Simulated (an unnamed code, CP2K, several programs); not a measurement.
Energy against volume for AgTlTe2, ordered on the zincblende lattice (R3m) with 4 atoms a cell, at fixed shape and fractional coordinates, computed by several methods (PBE and r2SCAN, where shown, with plane waves in the unnamed code); the cell shown is that of r2SCAN. With free coordinates or axes held, a curve is too stiff, and on another method's shape its minimum isn't the method's own volume. It is trigonal, R3m (No. 160); a = 4.656 Å, c = 22.574 Å in the conventional setting, 35.31 Å³ an atom. Ag is surrounded by 4 Te at 2.74–2.87 Å; Tl is surrounded by 4 Te at 2.82–2.98 Å; Te is surrounded by 3 Ag at 2.74 Å and 1 Tl at 2.82 Å; Te is surrounded by 1 Ag at 2.87 Å and 3 Tl at 2.98 Å. The calculation is spin-unpolarised, and the structure need not be a phase that has been made. Energies count from each curve's lowest point; fits are third-order Birch-Murnaghan.

```xyz
4
Lattice="2.3278 1.3440 7.5248 -2.3278 1.3440 7.5248 0.0000 -2.6879 7.5248" Properties=species:S:1:pos:R:3 pbc="T T T"
Ag    2.3278    1.3440    7.7354
Tl    0.0000    0.0000   11.1021
Te    0.0000    0.0000    8.2774
Te    0.0000    0.0000   19.9150
```

PBE/DZVP (CP2K), on the shape of the cell shown:

| V (Å³/atom) | E (meV/atom) |
| --- | --- |
| 31.074 | 145.47 |
| 33.193 | 53.96 |
| 35.311 | 10.22 |
| 37.430 | 0.00 |
| 39.549 | 13.28 |

V₀ = 37.17 Å³ an atom and B₀ = 32 GPa.

light PBE (260 eV and a coarse mesh), on the shape of the cell shown:
```
V (Å³/atom)  E (meV/atom)
     32.486        144.85
     33.899        129.04
     35.311         74.31
     36.724         27.25
     38.136          0.00
     39.549         37.74
```
The points scatter about the fit by more than 0.3 meV an atom, since at so low a cutoff the number of plane waves jumps with the volume, so no fit is quoted.

r2SCAN, on the shape of its own relaxed cell:
```tsv
V (Å³/atom)	E (meV/atom)
33.193	16.84
34.252	3.92
35.311	0.00
36.371	3.57
37.430	13.36
```
V₀ = 35.30 Å³ an atom and B₀ = 38 GPa.

PBE/SZV (CP2K), on the shape of the cell shown:
```
V (Å³/atom)  E (meV/atom)
     31.074        273.76
     33.193        134.55
     35.311         52.30
     37.430         11.21
     39.549          0.00
```
V₀ = 39.47 Å³ an atom and B₀ = 31 GPa. The lowest point lies at an end of the range, so the fit is barely bracketed.

Q: PBE, on the shape of its own relaxed cell, gives
```csv
V (Å³/atom),E (meV/atom)
34.199,15.12
35.290,3.51
36.382,0.00
37.473,3.21
38.565,12.01
```
What equilibrium volume and bulk modulus follow?

A: V₀ = 36.37 Å³ an atom and B₀ = 33 GPa.

Wall times with 4 atoms in the input, where recorded: PBE single point in the unnamed code (11 runs), 0.75 to 7.6 s each; r2SCAN single point in the unnamed code (5 runs), 15 to 17 s each. They ran on 2 threads of Arm Neoverse V2. Each time covers all that its run computed. The hosts were shared with other jobs. The unnamed code was a development build.
